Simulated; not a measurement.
# Nb3Si2: the cost of one run

Method: DFT PBE, scalar-relativistic, plane waves, PAW.

2 further runs of the same task are left out: 2 that didn't finish.

**1. Starting point**

Symmetry: P4/mbm, No. 127, tetragonal system. The conventional cell has a = 6.754 Å, b = 6.754 Å, c = 3.511 Å, α = 90.00°, β = 90.00°, γ = 90.00°. Around Nb (site symmetry 4/m) lie 4 Si at 2.66 Å. Nb (site symmetry m2m) has 6 Si at 2.60 to 2.69 Å as nearest neighbours. Around Si (site symmetry m2m) lie 1 Si at 2.44 Å and 8 Nb at 2.60 to 2.69 Å.

Coordinates:

```
CELL_PARAMETERS angstrom
6.75418 0.00000 0.00000
0.00000 6.75418 0.00000
0.00000 0.00000 3.51098
ATOMIC_POSITIONS crystal
Nb 0.50000 0.50000 0.00000
Nb 0.00000 0.00000 0.00000
Nb 0.67117 0.17117 0.50000
Nb 0.32883 0.82883 0.50000
Nb 0.17117 0.32883 0.50000
Nb 0.82883 0.67117 0.50000
Si 0.12788 0.62788 0.00000
Si 0.87212 0.37212 0.00000
Si 0.62788 0.87212 0.00000
Si 0.37212 0.12788 0.00000
```

It goes back to an entry of the Materials Project, which need not be the stable form.

It is the result of an earlier relaxation at this level (volume 16.02 Å³/atom; gap on the mesh: none (metal)).

Its energy, with the smearing taken to zero, is -29863.5233 eV for the 10-atom cell on a 6×6×10 mesh; differences below count from it.

**2. Cell: atoms packed at random at 1.25 times the crystal's volume**

6 Nb, 4 Si were thrown into a skewed cell at random, at 1.25 times a reference volume of the solid, and pushed apart as soft spheres.

The cell holds 6 Nb, 4 Si: a = 5.168 Å, b = 6.728 Å, c = 5.830 Å, α = 94.97°, β = 94.34°, γ = 83.55°.

**3. Relaxing on a coarse mesh**

A cheap relaxation: coarse mesh, no symmetry, loose thresholds.

File input.yaml:

```yaml
crystal:
  lattice:
    - [5.153822, 0.324642, -0.200115]
    - [0.324642, 6.714944, -0.265806]
    - [-0.200115, -0.265806, 5.820128]
  atoms:
    - { symbol: Nb, position: [0.2050846071, 0.169711827, 0.3472183055] }
    - { symbol: Nb, position: [0.3514864201, 0.9122296328, 0.874650156] }
    - { symbol: Nb, position: [0.8398409067, 0.5137234358, 0.1190495392] }
    - { symbol: Nb, position: [0.3338321892, 0.7004892298, 0.3473838505] }
    - { symbol: Nb, position: [0.8636032461, 0.6956516446, 0.6497453667] }
    - { symbol: Nb, position: [0.3408371734, 0.3881616201, 0.8370177023] }
    - { symbol: Si, position: [0.7410275325, 0.9809262086, 0.2407371337] }
    - { symbol: Si, position: [0.6624266122, 0.0769964957, 0.6045784234] }
    - { symbol: Si, position: [0.8736752244, 0.1205115951, 0.9461179478] }
    - { symbol: Si, position: [0.63858963, 0.3646461874, 0.4691889776] }
  symmetry: { detect: false }
basis:
  ecutwfc: 420
kpoints:
  mp_grid: { grid: [3, 2, 2], shift: [0.0, 0.5, 0.5] }
hamiltonian:
  xc: pbe
scf:
  occupations: { method: gaussian, width: 0.1 }
  lower_state_search: "off"
output:
  forces: true
  stress: true
  eigenvalues: true
relax:
  adjacent_minimum: "off"
  f_tol: 0.04
  max_steps: 70
  cell: { stress_tol: 0.3 }
```

Started as:

```bash
$ dft run input.yaml --threads 2 --pin off --max-ram 4096MiB --backend cpu --events-out ev --progress --plain --runs-dir out
```

What time and memory should one allow on 2 threads of Arm Neoverse V1, shared host?

About 62 s, with a peak of 0.43 GiB.
